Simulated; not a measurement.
# Zn4Br: what a guessed cell relaxes into, part 2 of 2

The task: take a trial cell of Zn4Br to zero force and stress.

DFT PBE, scalar-relativistic, plane waves, PAW.

## 4. Coarse relaxation, continued

The end of the coarse run is made exact in the group found at a tolerance of 0.06 Å and reduced to its primitive cell.

Contents of input.yaml:

```yaml
crystal:
  lattice:
    - [3.7376498001, 0.0, 0.0]
    - [0.0, 3.7376498001, 0.0]
    - [0.0, 0.0, 7.527216502]
  atoms:
    - { symbol: Zn, position: [0.5, 0.0, 0.3268443781] }
    - { symbol: Zn, position: [0.0, 0.5, 0.6731556219] }
    - { symbol: Zn, position: [0.5, 0.0, 0.6731556219] }
    - { symbol: Zn, position: [0.0, 0.5, 0.3268443781] }
    - { symbol: Br, position: [0.0, 0.0, 0.0] }
basis:
  ecutwfc: 420
kpoints:
  mp_grid: { grid: [6, 6, 2] }
hamiltonian:
  xc: pbe
scf:
  occupations: { method: gaussian, width: 0.1 }
  lower_state_search: "off"
output:
  forces: true
  stress: true
  eigenvalues: true
relax:
  adjacent_minimum: "off"
  f_tol: 0.04
  max_steps: 70
  cell: { stress_tol: 0.4 }
```

Launch:

```bash
dft run input.yaml --threads 1 --pin off --max-ram 2048MiB --backend cpu --events-out ev --progress --plain --runs-dir out
```

The log of the run, cut to the lines that bear on the results:

```text
Warning: RAYON_NUM_THREADS=1 ignored (pool sized by the plan → 1); use --threads N
[...]
Pseudopotentials: kind: paw
Pseudopotential: Zn, paw, valence charge 12, recommended cutoff 420 eV (normal), Zn.paw
Pseudopotential: Br, paw, valence charge 7, recommended cutoff 420 eV (normal), Br.paw
Functional definition: PBE
[...]
Crystal: 5 atoms, lattice volume = 105.155 Å³
Basis set: ecut = 420 eV, 2049 PW (Γ), exchange–correlation on 50×50×108 points (8 copies of the dense FFT grid, shifted against one another)
Bands: 33, of which v1, the nominal top of the filled ones, is band 28 counted from 1 (27 counted from 0)
Symmetry: 16 space group operations
Space group: P4/mmm (ITA 123), of the structure as read, at distance tolerance 4.7e-5 Å
k-points: 20 of 72
[...]
SCF iter   1: F=—  HF=-16058.858836 eV  |F-HF|=—  |Δ(HF+E_count)|=         —  Δρ=2.94e-3  dr2=3.36e-2  ethr=1.77e-3  ⟨swp⟩=7.8  Hψ=3033  notcnv=0
[...]
  atom   5  Br     0.00000000     0.00000000     0.00000000
[...]
--- Stress (GPa, compression-positive) ---
        0.204630      -0.000000       0.000000
       -0.000000       0.204630       0.000000
        0.000000       0.000000       0.083042
  P = ⅓ Tr σ = 0.1641 GPa (1.641 kbar)
--- Band table (eV; the first three rows and the last of 20) ---
[...]
--- Relaxed structure (2 steps of the walk, 2 accepted, 1 SCFs on fresh bases) ---
  F+E_penalty+E_count = -16058.85231870 eV   max|allowed force component| = 1.698e-2 eV/Å   (the final SCF, on the basis selected at the relaxed cell)
  cell:  # Å, volume = 105.5158 Å³
    - [3.749613840588836, -1.5250891064504486e-34, 0.0]
    - [-1.5250891064504486e-34, 3.749613840588836, 0.0]
    - [0.0, 0.0, 7.504893132952371]
  atoms:
    - { symbol: Zn, position: [0.5, 0.0, 0.32521593857503167] }
    - { symbol: Zn, position: [0.0, 0.5, 0.6747840614249683] }
    - { symbol: Zn, position: [0.5, 0.0, 0.6747840614249683] }
    - { symbol: Zn, position: [0.0, 0.5, 0.32521593857503167] }
    - { symbol: Br, position: [0.0, 0.0, 4.609203084608732e-20] }
```

It took 13 s on 1 thread of AMD EPYC 7R43 (Zen 3), shared host; peak memory 0.45 GiB.

Step by step:

```csv
step,energy from step 1 (eV/cell),largest force component (eV/Å),pressure (GPa),volume (Å³)
1,0.0000,0.0781,0.35,105.16
2,-0.0034,0.0170,0.16,105.52
3,-0.0035,0.0170,0.16,105.52
```

Step 1 is the start. Step 3 repeats the geometry before it on a plane-wave basis chosen anew for that cell, so its energy need not be comparable with the rows above.

|  | before | after | change |
| --- | --- | --- | --- |
| a (Å) | 3.738 | 3.750 | +0.3 % |
| b (Å) | 3.738 | 3.750 | +0.3 % |
| c (Å) | 7.527 | 7.505 | -0.3 % |
| volume (Å³/atom) | 21.03 | 21.10 | +0.3 % |
| shortest distance (Å) | 2.607 | 2.623 | +0.6 % |
| space group (0.01 Å) | P4/mmm | P4/mmm | same |

The run keeps the 16 symmetry operations of the start, so it could not have lowered the symmetry.

## 5. Final relaxation

The end of the coarse run is made exact in the group found at a tolerance of 0.06 Å and reduced to its primitive cell.

Contents of input.yaml:

```yaml
crystal:
  lattice:
    - [3.7496138406, 0.0, 0.0]
    - [0.0, 3.7496138406, 0.0]
    - [0.0, 0.0, 7.504893133]
  atoms:
    - { symbol: Zn, position: [0.5, 0.0, 0.3252159386] }
    - { symbol: Zn, position: [0.0, 0.5, 0.6747840614] }
    - { symbol: Zn, position: [0.5, 0.0, 0.6747840614] }
    - { symbol: Zn, position: [0.0, 0.5, 0.3252159386] }
    - { symbol: Br, position: [0.0, 0.0, 0.0] }
basis:
  ecutwfc: 420
kpoints:
  mp_grid: { grid: [10, 10, 6] }
hamiltonian:
  xc: pbe
scf:
  occupations: { method: gaussian, width: 0.1 }
output:
  forces: true
  stress: true
  eigenvalues: true
relax:
  adjacent_minimum: "off"
  f_tol: 0.01
  max_steps: 80
  cell: { stress_tol: 0.05 }
```

Launch:

```bash
dft run input.yaml --threads 1 --pin off --max-ram 2048MiB --backend cpu --events-out ev --progress --plain --runs-dir out
```

The log of the run:

```text
Warning: RAYON_NUM_THREADS=1 ignored (pool sized by the plan → 1); use --threads N
[... 9 set-up lines as earlier in the session ...]
Crystal: 5 atoms, lattice volume = 105.516 Å³
Basis set: ecut = 420 eV, 2065 PW (Γ), exchange–correlation on 54×54×108 points (8 copies of the dense FFT grid, shifted against one another)
Bands: 33, of which v1, the nominal top of the filled ones, is band 28 counted from 1 (27 counted from 0)
[... 2 set-up lines as earlier in the session ...]
k-points: 84 of 600
[... 8 set-up lines as earlier in the session ...]
SCF iter   1: F=—  HF=-16059.012868 eV  |F-HF|=—  |Δ(HF+E_count)|=         —  Δρ=3.05e-3  dr2=4.18e-2  ethr=1.77e-3  ⟨swp⟩=7.7  Hψ=12779  notcnv=0
preconditioner: auto → LDOS  [metal: Δε(μ)=0.031 eV  Ē_g=9.602 eV  σ=0.100 eV  W_gap=0.17  n_scr=28 (ndim 8)  ℏωp=26.8 eV  f_vac=0.040  D(μ)=1.04/eV (n_scr^D=2)  β→1.0]
SCF iter   2: F=—  HF=-16059.009641 eV  |F-HF|=—  |Δ(HF+E_count)|=   3.23e-3  Δρ=4.12e-3  dr2=3.24e-2  ethr=7.60e-5  ⟨swp⟩=2.0  Hψ=6118  notcnv=0  defer=82
SCF iter   3: F=—  HF=-16059.000933 eV  |F-HF|=—  |Δ(HF+E_count)|=   8.71e-3  Δρ=8.63e-4  dr2=6.73e-4  ethr=5.90e-5  ⟨swp⟩=2.0  Hψ=4996  notcnv=0  defer=82
SCF iter   4: F=—  HF=-16059.000812 eV  |F-HF|=—  |Δ(HF+E_count)|=   1.21e-4  Δρ=5.35e-4  dr2=2.72e-4  ethr=1.22e-6  ⟨swp⟩=3.0  Hψ=6386  notcnv=0  defer=82
SCF iter   5: F=—  HF=-16059.000731 eV  |F-HF|=—  |Δ(HF+E_count)|=   8.16e-5  Δρ=1.55e-4  dr2=3.19e-5  ethr=4.95e-7  ⟨swp⟩=2.0  Hψ=4879  notcnv=0  defer=82
SCF iter   6: F=—  HF=-16059.000694 eV  |F-HF|=—  |Δ(HF+E_count)|=   3.70e-5  Δρ=3.40e-5  dr2=1.79e-6  ethr=5.81e-8  ⟨swp⟩=2.0  Hψ=4897  notcnv=0  defer=62
SCF iter   7: F=-16059.000694 eV  HF=-16059.000694 eV  |F-HF|=4.16e-8  |Δ(HF+E_count)|=   1.25e-7  Δρ=6.38e-6  dr2=4.09e-8  ethr=1.82e-10  ⟨swp⟩=8.0  Hψ=17049  notcnv=0
SCF 1 converged in 7 iterations: F = -16059.000694 eV  dr2 = 4.09e-8
relax step   1: F+E_penalty+E_count = -16059.00069390 eV  Δ(F+E_penalty+E_count) = +0.000e0 eV  max|allowed force component| = 1.034e-1 eV/Å  Δτ_max = 0.0000 Å  P = -0.072 GPa  Ω = 105.516 Å³  (7 SCF iters, dr2 threshold 1.00e-7 eV, accepted)
Crystal: 5 atoms, lattice volume = 105.381 Å³
Basis set: ecut = 420 eV, 2049 PW (Γ), exchange–correlation on 54×54×108 points (8 copies of the dense FFT grid, shifted against one another)
[... 2 set-up lines as earlier in the session ...]
iter 1 solved again at ethr=2.56e-6 eV; its pass at ethr=3.10e-3 eV (dr2=1.41e-3 eV) is discarded
SCF iter   1: F=—  HF=-16059.014253 eV  |F-HF|=—  |Δ(HF+E_count)|=         —  Δρ=7.07e-4  dr2=1.29e-3  ethr=2.56e-6  ⟨swp⟩=2.9  Hψ=15223  notcnv=0
preconditioner: auto → LDOS  [metal: Δε(μ)=0.018 eV  Ē_g=9.610 eV  σ=0.100 eV  W_gap=0.10  n_scr=28 (ndim 8)  ℏωp=26.8 eV  f_vac=0.039  D(μ)=1.13/eV (n_scr^D=2)  β→1.0]
SCF iter   2: F=—  HF=-16059.014384 eV  |F-HF|=—  |Δ(HF+E_count)|=   1.31e-4  Δρ=7.32e-4  dr2=1.54e-3  ethr=2.34e-6  ⟨swp⟩=2.0  Hψ=5015  notcnv=0
SCF iter   3: F=—  HF=-16059.013992 eV  |F-HF|=—  |Δ(HF+E_count)|=   3.92e-4  Δρ=1.24e-4  dr2=1.34e-5  ethr=2.34e-6  ⟨swp⟩=2.0  Hψ=4980  notcnv=0
SCF iter   4: F=—  HF=-16059.013964 eV  |F-HF|=—  |Δ(HF+E_count)|=   2.76e-5  Δρ=1.19e-4  dr2=8.75e-6  ethr=2.44e-8  ⟨swp⟩=3.0  Hψ=6134  notcnv=0
SCF iter   5: F=-16059.013960 eV  HF=-16059.013960 eV  |F-HF|=1.40e-7  |Δ(HF+E_count)|=   4.06e-6  Δρ=1.68e-5  dr2=1.82e-7  ethr=9.09e-10  ⟨swp⟩=4.8  Hψ=15456  notcnv=0
SCF 2 converged in 5 iterations: F = -16059.013960 eV  dr2 = 1.82e-7
relax step   2: F+E_penalty+E_count = -16059.01396010 eV  Δ(F+E_penalty+E_count) = -1.327e-2 eV  max|allowed force component| = 5.236e-2 eV/Å  Δτ_max = 0.0047 Å  P = -0.068 GPa  Ω = 105.381 Å³  energy of the carried Pulay correction = +4.362e-5 eV  (5 SCF iters, dr2 threshold 5.00e-7 eV, accepted)
Crystal: 5 atoms, lattice volume = 105.053 Å³
Basis set: ecut = 420 eV, 2057 PW (Γ), exchange–correlation on 54×54×108 points (8 copies of the dense FFT grid, shifted against one another)
iter 1 solved again at ethr=1.22e-6 eV; its pass at ethr=3.10e-3 eV (dr2=6.72e-4 eV) is discarded
SCF iter   1: F=—  HF=-16059.017793 eV  |F-HF|=—  |Δ(HF+E_count)|=         —  Δρ=6.25e-4  dr2=6.31e-4  ethr=1.22e-6  ⟨swp⟩=2.1  Hψ=15487  notcnv=0
preconditioner: auto → LDOS  [metal: Δε(μ)=0.035 eV  Ē_g=9.633 eV  σ=0.100 eV  W_gap=0.20  n_scr=28 (ndim 8)  ℏωp=26.9 eV  f_vac=0.038  D(μ)=1.28/eV (n_scr^D=2)  β→1.0]
SCF iter   2: F=—  HF=-16059.017835 eV  |F-HF|=—  |Δ(HF+E_count)|=   4.11e-5  Δρ=5.17e-4  dr2=8.00e-4  ethr=1.15e-6  ⟨swp⟩=2.0  Hψ=5010  notcnv=0
SCF iter   3: F=—  HF=-16059.017632 eV  |F-HF|=—  |Δ(HF+E_count)|=   2.02e-4  Δρ=1.25e-4  dr2=1.41e-5  ethr=1.15e-6  ⟨swp⟩=2.0  Hψ=4980  notcnv=0
SCF iter   4: F=—  HF=-16059.017603 eV  |F-HF|=—  |Δ(HF+E_count)|=   2.89e-5  Δρ=8.78e-5  dr2=5.06e-6  ethr=2.57e-8  ⟨swp⟩=3.0  Hψ=5747  notcnv=0
SCF iter   5: F=-16059.017601 eV  HF=-16059.017601 eV  |F-HF|=8.03e-8  |Δ(HF+E_count)|=   2.46e-6  Δρ=1.18e-5  dr2=1.35e-7  ethr=9.09e-10  ⟨swp⟩=4.7  Hψ=15359  notcnv=0
SCF 3 converged in 5 iterations: F = -16059.017601 eV  dr2 = 1.35e-7
relax step   3: F+E_penalty+E_count = -16059.01760109 eV  Δ(F+E_penalty+E_count) = -3.641e-3 eV  max|allowed force component| = 5.438e-3 eV/Å  Δτ_max = 0.0078 Å  P = +0.042 GPa  Ω = 105.053 Å³  energy of the carried Pulay correction = +1.502e-4 eV  (5 SCF iters, dr2 threshold 5.00e-7 eV, accepted)
Crystal: 5 atoms, lattice volume = 105.238 Å³
iter 1 solved again at ethr=4.60e-7 eV; its pass at ethr=3.10e-3 eV (dr2=2.53e-4 eV) is discarded
SCF iter   1: F=—  HF=-16059.017696 eV  |F-HF|=—  |Δ(HF+E_count)|=         —  Δρ=1.98e-4  dr2=2.58e-4  ethr=4.60e-7  ⟨swp⟩=2.2  Hψ=12973  notcnv=0
preconditioner: auto → LDOS  [metal: Δε(μ)=0.031 eV  Ē_g=9.630 eV  σ=0.100 eV  W_gap=0.17  n_scr=28 (ndim 8)  ℏωp=26.8 eV  f_vac=0.038  D(μ)=1.32/eV (n_scr^D=2)  β→1.0]
SCF iter   2: F=—  HF=-16059.017693 eV  |F-HF|=—  |Δ(HF+E_count)|=   3.05e-6  Δρ=2.33e-4  dr2=1.94e-4  ethr=4.60e-7  ⟨swp⟩=2.0  Hψ=4984  notcnv=0
SCF iter   3: F=—  HF=-16059.017648 eV  |F-HF|=—  |Δ(HF+E_count)|=   4.50e-5  Δρ=5.26e-5  dr2=3.43e-6  ethr=3.52e-7  ⟨swp⟩=2.1  Hψ=4726  notcnv=0
SCF iter   4: F=—  HF=-16059.017615 eV  |F-HF|=—  |Δ(HF+E_count)|=   3.30e-5  Δρ=5.56e-5  dr2=2.10e-6  ethr=6.23e-9  ⟨swp⟩=3.0  Hψ=6153  notcnv=0
SCF iter   5: F=—  HF=-16059.017614 eV  |F-HF|=—  |Δ(HF+E_count)|=   1.07e-6  Δρ=7.57e-6  dr2=5.69e-8  ethr=3.81e-9  ⟨swp⟩=2.0  Hψ=4961  notcnv=0
SCF iter   6: F=-16059.017614 eV  HF=-16059.017614 eV  |F-HF|=1.62e-10  |Δ(HF+E_count)|=   1.90e-8  Δρ=9.57e-7  dr2=7.95e-10  ethr=7.06e-11  ⟨swp⟩=5.1  Hψ=12118  notcnv=0
SCF 4 converged in 6 iterations: F = -16059.017614 eV  dr2 = 7.95e-10
relax step   4: F+E_penalty+E_count = -16059.01761390 eV  Δ(F+E_penalty+E_count) = -1.281e-5 eV  max|allowed force component| = 3.499e-4 eV/Å  Δτ_max = 0.0011 Å  P = -0.020 GPa  Ω = 105.238 Å³  energy of the carried Pulay correction = +9.005e-5 eV  (6 SCF iters, dr2 threshold 3.88e-8 eV, accepted)
Basis set: ecut = 420 eV, 2057 PW (Γ), exchange–correlation on 50×50×108 points (8 copies of the dense FFT grid, shifted against one another)
Initial wavefunctions: pseudopotential atomic-orbital guess (no wavefunctions were taken with the density)
iter 1 solved again at ethr=1.07e-6 eV; its pass at ethr=3.10e-3 eV (dr2=5.86e-4 eV) is discarded
SCF iter   1: F=—  HF=-16059.016087 eV  |F-HF|=—  |Δ(HF+E_count)|=         —  Δρ=2.69e-4  dr2=1.79e-6  ethr=1.07e-6  ⟨swp⟩=3.0  Hψ=20635  notcnv=0
eigensolver tolerance schedule: the retry pair's looser diagonalisation over-reported the residual by 325.60 of it (diagonalisation noise at 0.13 of the residual, at the tolerance the schedule requests for it); recorded, not acted on — ethr = c·dr2/N_el stays at c = 1.0e-1
preconditioner: auto → LDOS  [metal: Δε(μ)=0.034 eV  Ē_g=9.630 eV  σ=0.100 eV  W_gap=0.19  n_scr=28 (ndim 8)  ℏωp=26.8 eV  f_vac=0.036  D(μ)=1.32/eV (n_scr^D=2)  β→1.0]
SCF iter   2: F=—  HF=-16059.017561 eV  |F-HF|=—  |Δ(HF+E_count)|=   1.47e-3  Δρ=1.91e-5  dr2=3.77e-7  ethr=3.26e-9  ⟨swp⟩=3.0  Hψ=6317  notcnv=0
SCF iter   3: F=—  HF=-16059.017561 eV  |F-HF|=—  |Δ(HF+E_count)|=   7.60e-8  Δρ=2.66e-5  dr2=4.14e-7  ethr=6.85e-10  ⟨swp⟩=2.5  Hψ=5513  notcnv=0
SCF iter   4: F=—  HF=-16059.017561 eV  |F-HF|=—  |Δ(HF+E_count)|=   1.10e-8  Δρ=7.51e-6  dr2=4.23e-8  ethr=6.85e-10  ⟨swp⟩=2.0  Hψ=4557  notcnv=0
SCF iter   5: F=—  HF=-16059.017561 eV  |F-HF|=—  |Δ(HF+E_count)|=   1.30e-8  Δρ=2.69e-6  dr2=5.08e-9  ethr=7.69e-11  ⟨swp⟩=2.0  Hψ=5014  notcnv=0
SCF iter   6: F=—  HF=-16059.017561 eV  |F-HF|=—  |Δ(HF+E_count)|=   1.55e-9  Δρ=4.92e-7  dr2=2.01e-10  ethr=9.23e-12  ⟨swp⟩=2.2  Hψ=5314  notcnv=0
SCF iter   7: F=-16059.017561 eV  HF=-16059.017561 eV  |F-HF|=1.82e-12  |Δ(HF+E_count)|=  1.51e-10  Δρ=9.66e-8  dr2=5.50e-12  ethr=1.00e-12  ⟨swp⟩=5.3  Hψ=12502  notcnv=0
SCF 5 converged in 7 iterations: F = -16059.017561 eV  dr2 = 5.50e-12
relax step   5: F+E_penalty+E_count = -16059.01756074 eV  Δ(F+E_penalty+E_count) = +5.315e-5 eV  max|allowed force component| = 2.878e-4 eV/Å  Δτ_max = 0.0000 Å  P = -0.019 GPa  Ω = 105.238 Å³  stress off target by 2.13e-2 GPa  SCF on the basis re-selected at this cell (its energy is not comparable with the rows above)  (7 SCF iters)
basis re-selected at this cell: Δ(F+E_penalty+E_count) = +5.315e-5 eV, ΔP = +0.001 GPa vs the last step (what re-selecting the basis moved, of the pressure what is left beyond the Pulay correction that the steps carried, after the strain that the cell walked since its last selection, with what the two solves' SCF thresholds leave and, on support functions, any second-order correction that the steps lacked; it is no measure of the basis error at this ecutwfc). The dense FFT grid was sized anew with the basis: this SCF ran on 25×25×54 points, the steps before it on 27×27×54, so part of this shift can come from that change (see relax.cell in the input reference). This SCF's stress stands 2.13e-2 GPa from its target on what of the cell is left free (relax.cell.stress_tol is 5.00e-2 GPa) and its largest allowed force component is 2.88e-4 eV/Å (relax.f_tol is 1.00e-2 eV/Å): within both
SCF converged after 7 iterations
Free energy (F): -16059.017561 eV
Harris-Foulkes:  -16059.017561 eV  (|F-HF|=1.82e-12)
Internal energy: -16059.010981 eV  (E = F + TS)
E sigma→0 (E₀):  -16059.014271 eV
Entropy (-TS):   -0.006579 eV (-1.316 meV/atom)
Fermi energy:    6.911668 eV
--- Per-component energies (eV) ---
  E_band       = 22.686085
  E_kinetic    = 653.152377
  E_local      = -8131.479742  (includes V_loc(G=0)·N_el)
  E_nonlocal   = 2516.647477
  E_hartree    = 3438.185256
  E_xc         = -810.909413
  E_vxc        = -307.781236  (∫ρ·V_xc dr)
  E_paw        = -9549.100624  (= ΣΔE_a)
  E_vpaw       = -1584.221640  (= ΣTr[D̂ρ^β])
  E_aug_tail   = -0.001516  (compensation charges beyond the density's cutoff)
  E_ewald      = -4175.504797
  E_smearing   = -0.006579  (= −TS)
  E_closure    = -0.000000  (closes the sum)
  Σ components = -16059.017561   (vs F -16059.017561, Δ=0.00e0)
--- Forces (eV/Å), atoms counted from 1 ---
  atom   1  Zn     0.00000000     0.00000000     0.00028777
  atom   2  Zn     0.00000000     0.00000000    -0.00028777
  atom   3  Zn     0.00000000     0.00000000    -0.00028777
  atom   4  Zn     0.00000000     0.00000000     0.00028777
  atom   5  Br     0.00000000     0.00000000     0.00000000
  max |Σ_I F_I| component: 1.97e-31 eV/Å
--- Stress (GPa, compression-positive) ---
       -0.021317       0.000000       0.000000
        0.000000      -0.021317       0.000000
        0.000000       0.000000      -0.013622
  P = ⅓ Tr σ = -0.0188 GPa (-0.188 kbar)
--- Band table (eV; the first three rows and the last of 84) ---
  k-point 0: bands = ["-8.4630", "-1.1674", "-0.9548", "-0.8410", "-0.7898", "-0.7638", "-0.6827", "-0.4393", "-0.4393", "-0.3685", "-0.1678", "-0.1626", "-0.1626", "0.0604", "0.0604", "0.1994", "0.1994", "0.3037", "0.3129", "0.3321", "0.5736", "0.5773", "0.5806", "4.7281", "4.7281", "5.4666", "6.6350", "9.5505", "9.5505", "10.1564", "10.7698", "10.7698", "12.3867"]
  k-point 1: bands = ["-8.4623", "-1.2889", "-0.8900", "-0.8409", "-0.7899", "-0.7650", "-0.6809", "-0.4355", "-0.4355", "-0.4282", "-0.1674", "-0.1674", "-0.1662", "0.0610", "0.0610", "0.1989", "0.1989", "0.3037", "0.3127", "0.3304", "0.5736", "0.5806", "0.8605", "4.6722", "4.7369", "4.7369", "7.4553", "9.4151", "9.4151", "10.1866", "10.9589", "10.9589", "12.0462"]
  k-point 2: bands = ["-8.4608", "-1.4499", "-0.8408", "-0.8250", "-0.7900", "-0.7705", "-0.6753", "-0.5020", "-0.4274", "-0.4274", "-0.1774", "-0.1774", "-0.1629", "0.0620", "0.0620", "0.1978", "0.1978", "0.3038", "0.3122", "0.3273", "0.5736", "0.5806", "1.5187", "3.5735", "4.7546", "4.7546", "8.5948", "9.2097", "9.2097", "10.2575", "11.2814", "11.2814", "11.2920"]
  k-point 83: bands = ["-7.9466", "-0.7041", "-0.6814", "-0.6814", "-0.6179", "-0.6179", "-0.5846", "-0.2557", "-0.2184", "-0.2162", "-0.2162", "-0.0292", "-0.0292", "-0.0067", "-0.0067", "0.1070", "0.1206", "0.2303", "0.2441", "0.2585", "0.2585", "2.7338", "2.7925", "2.7925", "4.7560", "4.7560", "5.1208", "6.6825", "6.7891", "7.0218", "8.1484", "8.1484", "9.8567"]
--- Relaxed structure (4 steps of the walk, 4 accepted, 1 SCFs on fresh bases) ---
  F+E_penalty+E_count = -16059.01756074 eV   max|allowed force component| = 2.878e-4 eV/Å   (the final SCF, on the basis selected at the relaxed cell)
  cell:  # Å, volume = 105.2382 Å³
    - [3.7110837015482567, -3.0564537257219562e-34, 0.0]
    - [-3.0564537257219562e-34, 3.7110837015482567, 0.0]
    - [0.0, 0.0, 7.641381944800786]
  atoms:
    - { symbol: Zn, position: [0.5, -1.203830180666109e-37, 0.3233916878805754] }
    - { symbol: Zn, position: [1.805745270999142e-36, 0.5, 0.6766083121194246] }
    - { symbol: Zn, position: [0.5, -1.203830180666109e-37, 0.6766083121194246] }
    - { symbol: Zn, position: [1.805745270999142e-36, 0.5, 0.3233916878805754] }
    - { symbol: Br, position: [-7.022342720552214e-36, -9.229364718440054e-37, -4.622913198720979e-20] }
```

Run time: 89 s. Hardware: 1 thread of AMD EPYC 7R43 (Zen 3), shared host; peak memory 0.57 GiB.

Relaxation path:

```csv
step,energy from step 1 (eV/cell),largest force component (eV/Å),pressure (GPa),volume (Å³)
1,0.0000,0.1034,-0.07,105.52
2,-0.0133,0.0524,-0.07,105.38
3,-0.0169,0.0054,0.04,105.05
4,-0.0169,0.0003,-0.02,105.24
5,-0.0169,0.0003,-0.02,105.24
```

Step 1 is the start. Step 5 repeats the geometry before it on a plane-wave basis chosen anew for that cell, so its energy need not be comparable with the rows above.

|  | before | after | change |
| --- | --- | --- | --- |
| a (Å) | 3.750 | 3.711 | -1.0 % |
| b (Å) | 3.750 | 3.711 | -1.0 % |
| c (Å) | 7.505 | 7.641 | +1.8 % |
| volume (Å³/atom) | 21.10 | 21.05 | -0.3 % |
| shortest distance (Å) | 2.623 | 2.624 | 0.0 % |
| space group (0.01 Å) | P4/mmm | P4/mmm | same |

Forces and stress were held to the start's 16 operations: a distortion of lower symmetry was not tested.

## 6. A run with other settings

Contents of input.yaml:

```yaml
crystal:
  lattice:
    - [3.7110837015, 0.0, 0.0]
    - [0.0, 3.7110837015, 0.0]
    - [0.0, 0.0, 7.6413819448]
  atoms:
    - { symbol: Zn, position: [0.5, 0.0, 0.3233916879] }
    - { symbol: Zn, position: [0.0, 0.5, 0.6766083121] }
    - { symbol: Zn, position: [0.5, 0.0, 0.6766083121] }
    - { symbol: Zn, position: [0.0, 0.5, 0.3233916879] }
    - { symbol: Br, position: [0.0, 0.0, 0.0] }
basis:
  ecutwfc: 420
kpoints:
  mp_grid: { grid: [10, 10, 6] }
hamiltonian:
  xc: pbe
scf:
  occupations: { method: gaussian, width: 0.1 }
  convergence: { dr2_threshold: -1.0e-06 }
  max_iter: 100
output:
  forces: true
  eigenvalues: true
  stress: true
```

Launch:

```bash
dft run input.yaml --threads 1 --pin off --max-ram 2048MiB --backend cpu --events-out ev --progress --plain --runs-dir out
```

The log of the run:

```text
Error: invalid value for `scf.convergence.dr2_threshold`: must be finite and > 0; got -0.000001 eV
```

Run time: 0.05 s. Hardware: 1 thread of AMD EPYC 7R43 (Zen 3), shared host; peak memory 0.042 GiB.

## 7. Diagnosis

Nothing was computed: the input was turned down at the start. The line that matters: «invalid value for `scf.convergence.dr2_threshold`: must be finite and > 0; got -0.000001 eV»

Look at the input: scf.convergence.dr2_threshold is -1.0e-06. The program checks this value's range before starting, and it fails the check.

What to do: delete scf.convergence.dr2_threshold (the default then holds).

## 8. Results

The summary covers parts 1 to 2. Changes of volume or cell count from the first structure of part 1.

| quantity | value |
| --- | --- |
| symmetry at the end (tolerance 0.05 Å) | space group P4/mmm (No. 123) |
| conventional cell | a = 3.711 Å, b = 3.711 Å, c = 7.641 Å, α = 90.00°, β = 90.00°, γ = 90.00° |
| volume | 21.05 Å³/atom |
| energy over the elements | +0.06 eV/atom |
| gap on the mesh | none (metal) |

What this shows: The space group P4/mmm (No. 123) is kept, and the volume per atom shrinks by 2.9 % from the first guess. The formation energy is positive, so the separate elements lie lower. No finished test with a distortion of lower symmetry is shown, so the end may be a saddle point. The final runs have no spin polarisation, so no magnetic state was tried and one may lie lower.
